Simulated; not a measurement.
# Si on a two-dimensional sheet of Ge of the honeycomb type: a line through an energy map, part 3 of 4

Aim: follow the energy of Si on a two-dimensional sheet of Ge of the honeycomb type (2 atoms of substrate and one adsorbate in a 1 × 1 cell) along one coordinate, position of Si3 along the second surface vector, from above Ge1, with the other held at position of Si3 along the first surface vector, from above Ge1 = 0.000.

DFT PBE+D3(BJ), scalar-relativistic, plane waves, PAW.

### 6 The run at (0/9, 6/9) of the map's two axes

input.yaml reads:

```yaml
crystal:
  lattice:
    - [4.0226895335, 0.0, 0.0]
    - [-2.0113447668, 3.4837513276, 0.0]
    - [0.0, 0.0, 17.7842610211]
  atoms:
    - { symbol: Ge, position: [0.3333333333, 0.6666666667, 0.2633936274] }
    - { symbol: Ge, position: [0.6666666667, 0.3333333333, 0.2249179764] }
    - { symbol: Si, position: [0.3333333333, 1.3333333333, 0.4377050591], spin: 2.0 }
basis:
  ecutwfc: 420
kpoints:
  mp_grid: { grid: [9, 9, 1] }
hamiltonian:
  xc: pbe
  pseudopotentials: { kind: paw, paw: { folder: soft_1 } }
  dispersion: d3bj
scf:
  occupations: { method: gaussian, width: 0.1 }
output:
  forces: true
  eigenvalues: true
  populations: true
  write_density: true
  write_potential: true
  elf: true
  volumetric_format: npy
magnetization:
  spin_polarized: true
efield:
  axis: 3
  dipole_correction: true
  ramp_width: 0.04
```

Started as:

```sh
$ dft run input.yaml --threads 1 --pin off --max-ram 3072MiB --backend cpu --events-out ev --progress --plain --runs-dir out
```

Log:

```text
Warning: RAYON_NUM_THREADS=1 ignored (pool sized by the plan → 1); use --threads N
Engine: dft, x86_64-unknown-linux-gnu
Pseudopotentials: kind: paw
Pseudopotential: Ge, paw, valence charge 14, recommended cutoff 420 eV (normal), <dir>
Pseudopotential: Si, paw, valence charge 4, recommended cutoff 420 eV (normal), <dir>
Functional definition: PBE
  parameter kappa = 0.804
  parameter beta = 0.06672455060314922
  exchange = pbe_x(kappa = kappa, mu = beta*pi^2/3)
  correlation = pbe_c(beta = beta)
Crystal: 3 atoms, lattice volume = 249.230 Å³
Basis set: ecut = 420 eV, 4895 PW (Γ), exchange–correlation on 54×54×240 points (8 copies of the dense FFT grid, shifted against one another)
Bands: 21, of which v1, the nominal top of the filled ones, is band 16 counted from 1 (15 counted from 0)
Symmetry: 1 space group operations
k-points: 41 of 81 (time reversal used)
Non-local potential: Ge, projectors of the file, l = 0: 2, l = 1: 2, l = 2: 3, l = 3: 1
Non-local potential: Si, projectors of the file, l = 0: 2, l = 1: 2, l = 2: 1
PAW form: soft (Blöchl's): semilocal exchange-correlation on the pseudo side does not see the compensation charge
PAW one-centre angular grid: Ge, 590 points (default); XC on 64 Gauss nodes
PAW one-centre angular grid: Si, 110 points (default); XC on 64 Gauss nodes
Initial density: superposition of atomic densities (neutral atoms: chi_scale 0, normalization atom)
Starting moments: Σ|m| = 2 μB on 1 of 3 sites
Initial wavefunctions: pseudopotential atomic-orbital guess
Functional: x = pbe(κ = 0.804, μ = 0.2195149727645171), c = pbe(β = 0.06672455060314922)
SCF iter   1: F=—  HF=-9222.414296 eV  |F-HF|=—  |Δ(HF+E_count)|=         —  Δρ=1.27e-2 (↑1.27e-2 ↓8.30e-3)  dr2=3.29e0  dr2_m=1.23e-1  M=1.093 μB ∫|m|=1.154 μB  β_m=0.30  ethr=3.10e-3  p=0.000 e·Å  D=5.69e-7 V/Å  ΔV_dip=-0.00 eV  dr2_dipole=8.67e-1  V_vac-E_F(+/−)=4.96/4.96 eV  ⟨swp⟩=7.4  Hψ=9416  notcnv=0
efield: sawtooth ramp at fractional position 0.8113 (placed from the atoms, in the widest stretch of the axis that holds none; the zero of the levels goes with the place), width 0.0400; the density the first Hamiltonian is built on has a dipole p = 0.000 e·Å; the dipole correction subtracts the counter field D = 5.69e-7 V/Å, which shifts the + side's vacuum level by -0.00 eV against the − side's; the planar-averaged density in the ramp window peaks in size at 5.4e-7 e/Å³
preconditioner: auto → LDOS  [metal: Δε(μ)=0.028 eV  Ē_g=7.188 eV  σ=0.100 eV  W_gap=0.16  n_scr=40 (ndim 8)  ℏωp=8.1 eV  f_vac=0.561  D(μ)=2.27/eV (n_scr^D=6)]
spin=Collinear: LDOS preconditioning applied to the charge; magnetization (m = ρ↑ − ρ↓) channel mixes plain (no charge-response kernel on spin).
SCF iter   2: F=—  HF=-9222.344976 eV  |F-HF|=—  |Δ(HF+E_count)|=   6.93e-2  Δρ=9.52e-3 (↑9.52e-3 ↓5.96e-3)  dr2=1.71e0  dr2_m=7.16e-2  M=1.006 μB ∫|m|=1.064 μB  β_m=0.30  ethr=3.10e-3  p=0.000 e·Å  D=2.16e-4 V/Å  ΔV_dip=-0.00 eV  dr2_dipole=4.54e-1  V_vac-E_F(+/−)=4.80/4.80 eV  ⟨swp⟩=1.4  Hψ=2418  notcnv=0  defer=5  κ⁻¹=1.0e0(r=1)
SCF iter   3: F=—  HF=-9222.250112 eV  |F-HF|=—  |Δ(HF+E_count)|=   9.49e-2  Δρ=4.85e-3 (↑4.85e-3 ↓4.51e-3)  dr2=3.14e-2  dr2_m=4.46e-2  M=0.880 μB ∫|m|=0.940 μB  β_m=0.30  ethr=3.10e-3  p=0.001 e·Å  D=4.64e-4 V/Å  ΔV_dip=-0.01 eV  dr2_dipole=9.51e-5  V_vac-E_F(+/−)=4.44/4.45 eV  ⟨swp⟩=2.9  Hψ=2748  notcnv=0  defer=13  κ⁻¹=8.3e-4(r=2)
SCF iter   4: F=—  HF=-9222.301302 eV  |F-HF|=—  |Δ(HF+E_count)|=   5.12e-2  Δρ=4.11e-3 (↑4.11e-3 ↓3.46e-3)  dr2=1.46e-2  dr2_m=3.17e-2  M=0.783 μB ∫|m|=0.835 μB  β_m=0.30  ethr=9.82e-5  p=-0.002 e·Å  D=-1.12e-3 V/Å  ΔV_dip=0.02 eV  dr2_dipole=1.40e-3  V_vac-E_F(+/−)=4.41/4.39 eV  ⟨swp⟩=3.1  Hψ=3966  notcnv=0  defer=37  κ⁻¹=3.9e-4(r=3)
SCF iter   5: F=—  HF=-9222.337047 eV  |F-HF|=—  |Δ(HF+E_count)|=   3.57e-2  Δρ=3.34e-3 (↑3.34e-3 ↓2.84e-3)  dr2=6.08e-3  dr2_m=2.13e-2  M=0.714 μB ∫|m|=0.762 μB  β_m=0.30  ethr=4.58e-5  p=-0.003 e·Å  D=-2.22e-3 V/Å  ΔV_dip=0.04 eV  dr2_dipole=2.48e-4  V_vac-E_F(+/−)=4.36/4.32 eV  ⟨swp⟩=1.8  Hψ=1939  notcnv=0  defer=37  κ⁻¹=6.2e-5(r=4)
SCF iter   6: F=—  HF=-9222.360982 eV  |F-HF|=—  |Δ(HF+E_count)|=   2.39e-2  Δρ=2.60e-3 (↑2.60e-3 ↓2.31e-3)  dr2=1.79e-3  dr2_m=1.36e-2  M=0.671 μB ∫|m|=0.712 μB  β_m=0.30  ethr=1.90e-5  p=-0.005 e·Å  D=-3.58e-3 V/Å  ΔV_dip=0.06 eV  dr2_dipole=1.70e-6  V_vac-E_F(+/−)=4.33/4.27 eV  ⟨swp⟩=2.1  Hψ=2059  notcnv=0  defer=37  κ⁻¹=3.2e-5(r=5)
SCF iter   7: F=—  HF=-9222.377069 eV  |F-HF|=—  |Δ(HF+E_count)|=   1.61e-2  Δρ=2.04e-3 (↑2.04e-3 ↓1.89e-3)  dr2=3.47e-4  dr2_m=8.79e-3  M=0.631 μB ∫|m|=0.669 μB  β_m=0.30  ethr=5.59e-6  p=-0.007 e·Å  D=-5.21e-3 V/Å  ΔV_dip=0.09 eV  dr2_dipole=1.22e-5  V_vac-E_F(+/−)=4.32/4.23 eV  ⟨swp⟩=2.0  Hψ=2102  notcnv=0  defer=37  κ⁻¹=5.8e-6(r=6)
SCF iter   8: F=—  HF=-9222.387721 eV  |F-HF|=—  |Δ(HF+E_count)|=   1.07e-2  Δρ=1.65e-3 (↑1.65e-3 ↓1.60e-3)  dr2=1.56e-4  dr2_m=6.01e-3  M=0.590 μB ∫|m|=0.626 μB  β_m=1.05  ethr=1.09e-6  p=-0.008 e·Å  D=-5.66e-3 V/Å  ΔV_dip=0.10 eV  dr2_dipole=1.77e-6  V_vac-E_F(+/−)=4.32/4.22 eV  ⟨swp⟩=2.0  Hψ=2378  notcnv=0  defer=34
Mixer restart at iter 8: flushing history
spin-set hold released at iteration 8 (site moments contracting): the magnetisation degrees of freedom join the quasi-Newton model from the next iteration; the mixer history was flushed
SCF iter   9: F=—  HF=-9222.409457 eV  |F-HF|=—  |Δ(HF+E_count)|=   2.17e-2  Δρ=9.08e-4 (↑9.08e-4 ↓8.50e-4)  dr2=1.82e-3  dr2_m=1.59e-3  M=0.444 μB ∫|m|=0.473 μB  β_m=0.48  ethr=4.87e-7  p=-0.008 e·Å  D=-5.70e-3 V/Å  ΔV_dip=0.10 eV  dr2_dipole=1.50e-4  V_vac-E_F(+/−)=4.33/4.23 eV  ⟨swp⟩=3.0  Hψ=2661  notcnv=0  defer=32
density mixer auto → msr1: a metal under ldos (density of states about μ 1.07 of a free-electron gas's, 40 screened modes)
[... 5 lines left out ...]
SCF iter  15: F=—  HF=-9222.419720 eV  |F-HF|=—  |Δ(HF+E_count)|=   4.21e-4  Δρ=5.96e-5 (↑5.32e-5 ↓5.96e-5)  dr2=9.19e-6  dr2_m=6.68e-6  M=0.075 μB ∫|m|=0.084 μB  β_m=0.99  ethr=2.45e-8  p=-0.007 e·Å  D=-4.89e-3 V/Å  ΔV_dip=0.09 eV  dr2_dipole=3.96e-8  V_vac-E_F(+/−)=4.29/4.20 eV  ⟨swp⟩=3.8  Hψ=3692  notcnv=0  defer=32
SCF iter  16: F=—  HF=-9222.419836 eV  |F-HF|=—  |Δ(HF+E_count)|=   1.15e-4  Δρ=4.20e-5 (↑4.04e-5 ↓4.20e-5)  dr2=1.53e-6  dr2_m=3.71e-6  M=0.051 μB ∫|m|=0.058 μB  β_m=1.00  ethr=2.45e-8  p=-0.007 e·Å  D=-4.86e-3 V/Å  ΔV_dip=0.09 eV  dr2_dipole=5.18e-8  V_vac-E_F(+/−)=4.29/4.20 eV  ⟨swp⟩=3.5  Hψ=3493  notcnv=0  defer=32
SCF iter  17: F=—  HF=-9222.419942 eV  |F-HF|=—  |Δ(HF+E_count)|=   1.07e-4  Δρ=2.50e-5 (↑1.49e-5 ↓2.50e-5)  dr2=3.13e-6  dr2_m=6.71e-7  M=0.011 μB ∫|m|=0.014 μB  β_m=0.98  ethr=4.78e-9  p=-0.007 e·Å  D=-4.86e-3 V/Å  ΔV_dip=0.09 eV  dr2_dipole=1.13e-7  V_vac-E_F(+/−)=4.29/4.20 eV  ⟨swp⟩=4.0  Hψ=3895  notcnv=0  defer=32
SCF iter  18: F=—  HF=-9222.419951 eV  |F-HF|=—  |Δ(HF+E_count)|=   8.81e-6  Δρ=8.62e-6 (↑8.62e-6 ↓8.47e-6)  dr2=5.73e-7  dr2_m=1.04e-7  M=0.004 μB ∫|m|=0.005 μB  β_m=0.92  ethr=4.78e-9  p=-0.007 e·Å  D=-4.95e-3 V/Å  ΔV_dip=0.09 eV  dr2_dipole=1.20e-7  V_vac-E_F(+/−)=4.29/4.20 eV  ⟨swp⟩=3.0  Hψ=3400  notcnv=0  defer=32
SCF iter  19: F=—  HF=-9222.419952 eV  |F-HF|=—  |Δ(HF+E_count)|=   9.82e-7  Δρ=5.50e-6 (↑5.50e-6 ↓3.14e-6)  dr2=1.30e-7  dr2_m=3.24e-8  M=0.003 μB ∫|m|=0.003 μB  β_m=0.93  ethr=1.79e-9  p=-0.007 e·Å  D=-4.99e-3 V/Å  ΔV_dip=0.09 eV  dr2_dipole=1.71e-8  V_vac-E_F(+/−)=4.29/4.20 eV  ⟨swp⟩=3.0  Hψ=3112  notcnv=0  defer=32
SCF iter  20: F=—  HF=-9222.419953 eV  |F-HF|=—  |Δ(HF+E_count)|=   4.40e-7  Δρ=3.50e-6 (↑2.63e-6 ↓3.50e-6)  dr2=4.02e-8  dr2_m=1.72e-8  M=0.001 μB ∫|m|=0.001 μB  β_m=0.94  ethr=3.13e-10  p=-0.007 e·Å  D=-5.00e-3 V/Å  ΔV_dip=0.09 eV  dr2_dipole=3.98e-9  V_vac-E_F(+/−)=4.29/4.20 eV  ⟨swp⟩=16.1  Hψ=13681  notcnv=0
SCF iter  21: F=—  HF=-9222.419953 eV  |F-HF|=—  |Δ(HF+E_count)|=   1.41e-7  Δρ=1.95e-6 (↑1.24e-6 ↓1.95e-6)  dr2=7.99e-9  dr2_m=5.20e-9  M=0.000 μB ∫|m|=0.001 μB  β_m=0.97  ethr=1.26e-10  p=-0.007 e·Å  D=-5.00e-3 V/Å  ΔV_dip=0.09 eV  dr2_dipole=1.13e-9  V_vac-E_F(+/−)=4.29/4.20 eV  ⟨swp⟩=9.7  Hψ=10631  notcnv=0
SCF iter  22: F=—  HF=-9222.419953 eV  |F-HF|=—  |Δ(HF+E_count)|=   5.08e-8  Δρ=7.43e-7 (↑5.88e-7 ↓7.43e-7)  dr2=2.11e-9  dr2_m=7.80e-10  M=-0.000 μB ∫|m|=0.000 μB  β_m=0.98  ethr=2.50e-11  p=-0.007 e·Å  D=-5.00e-3 V/Å  ΔV_dip=0.09 eV  dr2_dipole=2.28e-10  V_vac-E_F(+/−)=4.29/4.20 eV  ⟨swp⟩=10.0  Hψ=10839  notcnv=0
SCF iter  23: F=—  HF=-9222.419953 eV  |F-HF|=—  |Δ(HF+E_count)|=   7.18e-9  Δρ=2.31e-7 (↑2.31e-7 ↓1.67e-7)  dr2=1.67e-10  dr2_m=6.78e-11  M=0.000 μB ∫|m|=0.000 μB  β_m=0.92  ethr=6.59e-12  p=-0.007 e·Å  D=-5.00e-3 V/Å  ΔV_dip=0.09 eV  dr2_dipole=1.44e-13  V_vac-E_F(+/−)=4.29/4.20 eV  ⟨swp⟩=8.0  Hψ=8631  notcnv=0
SCF iter  24: F=-9222.419953 eV  HF=-9222.419953 eV  |F-HF|=5.28e-11  |Δ(HF+E_count)|=  5.28e-10  Δρ=1.15e-7 (↑1.15e-7 ↓1.12e-7)  dr2=2.60e-11  dr2_m=2.47e-11  M=-0.000 μB ∫|m|=0.000 μB  ethr=1.00e-12  p=-0.007 e·Å  D=-5.00e-3 V/Å  ΔV_dip=0.09 eV  dr2_dipole=3.14e-13  V_vac-E_F(+/−)=4.29/4.20 eV  ⟨swp⟩=7.3  Hψ=8290  notcnv=0
SCF 1 converged in 24 iterations: F = -9222.419953 eV  dr2 = 2.60e-11
WARN: the starting moments were not kept: the SCF closed with an absolute magnetisation of 3.7e-5 μB, where they sum to 2 μB in size (1 site). That is at most 0.1 of that sum. Measured as dr2_m measures the in/out step, that magnetisation stands 1.1e-10 eV from none, at or under the dr2_threshold of 1.0e-7 eV: it is no larger than a step whose dr2_m would equal this threshold. The system may hold no moment; this SCF shows only that its start led to no more than that. To try another start: raise the starting moments (crystal.atoms[].spin, magnetization.per_species, magnetization.initial_magnetization, or on a non-collinear deck that types none of these the spinor_matrix: blocks that start its atoms; where the total moment is fixed, keep their sum and leave initial_magnetization as it is; typed ones take the place of any that the run laid by itself, positive ones on a crystal's lanthanoids without a Hubbard term where scf.initial_density.shell_occupations: [] is typed) or, if the notice of its spin-set hold's release reads "site moments contracting" or "site moments show no strong build", lengthen the hold (scf.mixing.spin_hold: { on: { confirm: 4 } }). Each may lead to a state that holds a moment. A second SCF, from the converged charge density, with the starting moments and any scf.initial_density.shell_occupations laid on it anew, would have followed, and was not run: the deck does not ask for one (magnetization.retry_lost_moments is false, the default). To let it run, set magnetization.retry_lost_moments: true and run the deck again, where that key's refused combinations let it; where memory then withholds it, that run's warning says so.
WARN: The output density's exchange-correlation potential varies sharply where the density is thin. Do not read a vacuum level from v_tot or v_xc, or from such a field of the output density. On a cell that repeats whose density bears no net charge and no dipole along the vacuum's axis use v_es (v_loc + v_h of the components); under efield.dipole_correction with no amplitude use v_es + v_field, which holds any external_charges[].barrier, or the levels of the report's work_function block, which leave it out; under a non-zero efield.amplitude the vacuum is tilted and has no level; on a cell that repeats and bears such a dipole with no correction it is tilted too, and efield.dipole_correction with no amplitude gives each side of its ramp a level where efield: is served; in a cell that repeats whose density bears a net charge (total_charge, or a fill off its count) it is curved and has none; of a slab under crystal.periodic whose density bears no net charge use v_es, which has a level on each side, short of where the two are joined; of another it falls or rises all the way out and has none; of a slab beside external_charges read slab_vacuum_level instead, which it has where they leave it neutral. The grid or the basis barely resolves most such structure, and the values can differ between equally converged runs; as a rule a tighter scf.convergence.dr2_threshold does not remove it. Where the density itself ripples (under the LDA too) a higher basis.ecutwfc lessens it. The files hold the spikes' plane waves up to the density's cutoff. Files: v_tot_of_output_density and the like, and their columns of v_z.tsv (output.write_potential); v_xc_of_output_density and the like, and their columns of v_comp_z.tsv (output.write_potential_components). Measured: with its Gaussian average of σ = 0.25 Å subtracted twice, the exchange-correlation potential is over 0.1 eV at 13 of the grid points where the equally averaged density (valence and model cores) is under 1e-3 e/Å³, and 0.128 eV at the most among them, at an averaged density of 3.5e-8 e/Å³. The input density's (outcome.potential() and, of a run that writes arrays, v_tot and v_xc) is over 0.1 eV, so measured, at 1 points of its own thin density, 0.102 eV at the most. See output.write_potential in the manual, Limitations
SCF converged after 24 iterations
Magnetization: -0.0000 μB (16.0000 up, 16.0000 down)
Absolute magnetization: 0.0000 μB (∫|ρ↑−ρ↓|, with the PAW one-centre terms)
Spin contamination: 0.0000 ħ² per cell (⟨S²⟩ above its minimum at these occupations)
Per-site moments (μB) at R_I (Å): [(2.3136527783501371e-7, 0.9987461980269557), (-2.0373585902740796e-6, 0.9987461980269557), (2.867987186655638e-6, 1.3932491120134658)]
Free energy (F): -9222.419953 eV
Harris-Foulkes:  -9222.419953 eV  (|F-HF|=5.28e-11)
Internal energy: -9222.406849 eV  (E = F + TS)
E sigma→0 (E₀):  -9222.413401 eV
Entropy (-TS):   -0.013104 eV (-4.368 meV/atom)
Fermi energy:    -1.048799 eV
Dipole field:    D = -0.004999 V/Å  (p = -0.006886 e·Å, saw-weighted, corrected)
Work function:   Φ+ = 4.2913 eV   Φ− = 4.2024 eV
Levels:          The Fermi level and band energies are counted from a zero that moves with the ramp; work functions are not
--- Per-component energies (eV) ---
  E_band       = -580.741848
  E_kinetic    = 214.714348
  E_local      = -16714.265325  (includes V_loc(G=0)·N_el)
  E_nonlocal   = 454.556212
  E_hartree    = 8105.255878
  E_xc         = -193.937983
  E_vxc        = -169.642073  (∫ρ·V_xc dr)
  E_paw        = -4532.955011  (= ΣΔE_a)
  E_vpaw       = -576.437308  (= ΣTr[D̂ρ^β])
  E_aug_tail   = 0.000079  (compensation charges beyond the density's cutoff)
  E_efield     = 0.000017  (sawtooth field / dipole correction)
  E_vefield    = -0.179098  (∫n·V_field dr)
  E_ewald      = 3444.859059
  E_disp       = -0.634123  (pairwise vdW)
  E_smearing   = -0.013104  (= −TS)
  E_closure    = 0.000000  (closes the sum)
  Σ components = -9222.419953   (vs F -9222.419953, Δ=0.00e0)
--- Forces (eV/Å), atoms counted from 1 ---
  atom   1  Ge     0.13943715    -0.32079178     0.99864289
  atom   2  Ge    -0.15405501     0.08112391     0.04671640
  atom   3  Si     0.01461753     0.23966782    -1.04535793
  max |Σ_I F_I| component: 1.36e-6 eV/Å
--- Band table (eV; the first three rows and the last of 82) ---
  k-point 0 ↑: bands = ["-25.7632", "-25.7543", "-25.7111", "-25.6987", "-25.6970", "-25.6227", "-25.5251", "-25.5132", "-25.4902", "-25.4816", "-12.5775", "-8.3170", "-4.8187", "-1.7511", "-1.7007", "-1.3894", "-0.5035", "1.2148", "1.2916", "1.9098", "2.6222"]
  k-point 1 ↑: bands = ["-25.7684", "-25.7600", "-25.7156", "-25.6951", "-25.6849", "-25.6161", "-25.5376", "-25.5269", "-25.4794", "-25.4713", "-12.4414", "-8.2237", "-4.9167", "-3.0146", "-1.9758", "-1.0939", "0.4222", "0.6459", "1.1847", "1.9756", "2.5657"]
  k-point 2 ↑: bands = ["-25.7767", "-25.7692", "-25.7258", "-25.6826", "-25.6713", "-25.5985", "-25.5564", "-25.5470", "-25.4690", "-25.4546", "-12.0389", "-7.9637", "-5.8057", "-3.5894", "-2.5059", "-0.8241", "-0.5875", "0.5524", "1.0275", "1.8296", "3.1562"]
  k-point 40 ↓: bands = ["-25.7895", "-25.7685", "-25.7444", "-25.6769", "-25.6497", "-25.5840", "-25.5724", "-25.5519", "-25.4836", "-25.4229", "-10.9292", "-8.0503", "-7.3345", "-3.7657", "-2.8065", "-1.9329", "-0.6666", "-0.0877", "0.6724", "1.5907", "3.8593"]
--- Löwdin populations: 3 sites ---
  site symbol       q [e]    m [muB]
     0     Ge     13.9850     0.0000
     1     Ge     13.9533    -0.0000
     2     Si      3.9798     0.0000
  spilling = 0.002560 (of n_electrons = 32.000000)
```

Wall time 40 s (1 thread of AMD EPYC 9R45 (Zen 5), shared host); peak memory 0.65 GiB.

This gives work function 4.29 eV (top face), 4.20 eV (bottom face); dipole along +c -0.007 e·Å per cell.

Plane-averaged electrostatic potential energy of an electron across the slab, counted from the Fermi level:

z (Å), V (eV) and a bar:
```
     0.00       4.20 ##############################
     0.30       4.20 ##############################
     0.59       4.20 ##############################
     0.89       4.19 ##############################
     1.19       4.18 ##############################
     1.48       4.16 ##############################
     1.78       4.11 ##############################
     2.07       4.00 #############################
     2.37       3.75 #############################
     2.67       3.23 ###########################
     2.96       2.10 #########################
     3.26      -0.38 ###################
     3.56      -3.12 ############
     3.85      -5.66 ######
     4.15      -7.93 #
     4.45      -8.25 
     4.74      -6.52 ####
     5.04      -3.82 ###########
     5.34      -1.15 #################
     5.63       1.78 ########################
     5.93       3.24 ###########################
     6.22       3.68 #############################
     6.52       3.35 ############################
     6.82       2.19 #########################
     7.11      -0.41 ###################
     7.41      -3.17 ############
     7.71      -3.78 ###########
     8.00      -3.67 ###########
     8.30      -2.09 ###############
     8.60       1.00 ######################
     8.89       2.70 ##########################
     9.19       3.53 ############################
     9.48       3.93 #############################
     9.78       4.11 ##############################
    10.08       4.20 ##############################
    10.37       4.25 ##############################
    10.67       4.27 ##############################
    10.97       4.28 ##############################
    11.26       4.29 ##############################
    11.56       4.29 ##############################
    11.86       4.29 ##############################
    12.15       4.29 ##############################
    12.45       4.29 ##############################
    12.75       4.29 ##############################
    13.04       4.29 ##############################
    13.34       4.29 ##############################
    13.63       4.29 ##############################
```

Site by site:

| atom | Löwdin electrons |
| --- | --- |
| Ge1 | 13.99 |
| Ge2 | 13.95 |
| Si3 | 3.98 |

Density in a lattice plane of the grid's cell (edges 4.02 and 17.78 Å, at 0.333 of the third edge), which holds Ge and Si.

Ten even steps from '0' (0.00 e/Å³) to '9' (8.85 e/Å³):
```
000000
000000
000000
000000
000000
000000
000000
000000
000000
000000
000000
000000
000000
000000
000090
000090
000000
000000
000000
000000
```
Columns run along the first of these edges and rows up along the second, over one cell in 6 and 20 even steps from the bottom left corner. Atoms in the plane (fractional): Ge at (0.67, 0.22), Si at (0.33, 0.44).

ELF in the same plane.

Ten even steps from '0' (0.00) to '9' (0.86):
```
000000
000000
000000
000000
000000
000000
000000
000000
012210
499951
899992
698951
134210
555434
746424
636525
303787
000342
000000
000000
```
Columns run along the first of these edges and rows up along the second, over one cell in 6 and 20 even steps from the bottom left corner. Atoms in the plane (fractional): Ge at (0.67, 0.22), Si at (0.33, 0.44).

Both are smooth fields of the valence electrons: close to the nuclei they are not physical.

The highest ELF values outside the cores: 0.91 beside Si, off the lines to its neighbours, 1.0 Å from Si; 0.75 on the Ge–Ge line, 1.2 Å from Ge; 0.72 beside Ge, off the lines to its neighbours, 1.4 Å from Ge.

[end of part 3 of 4]
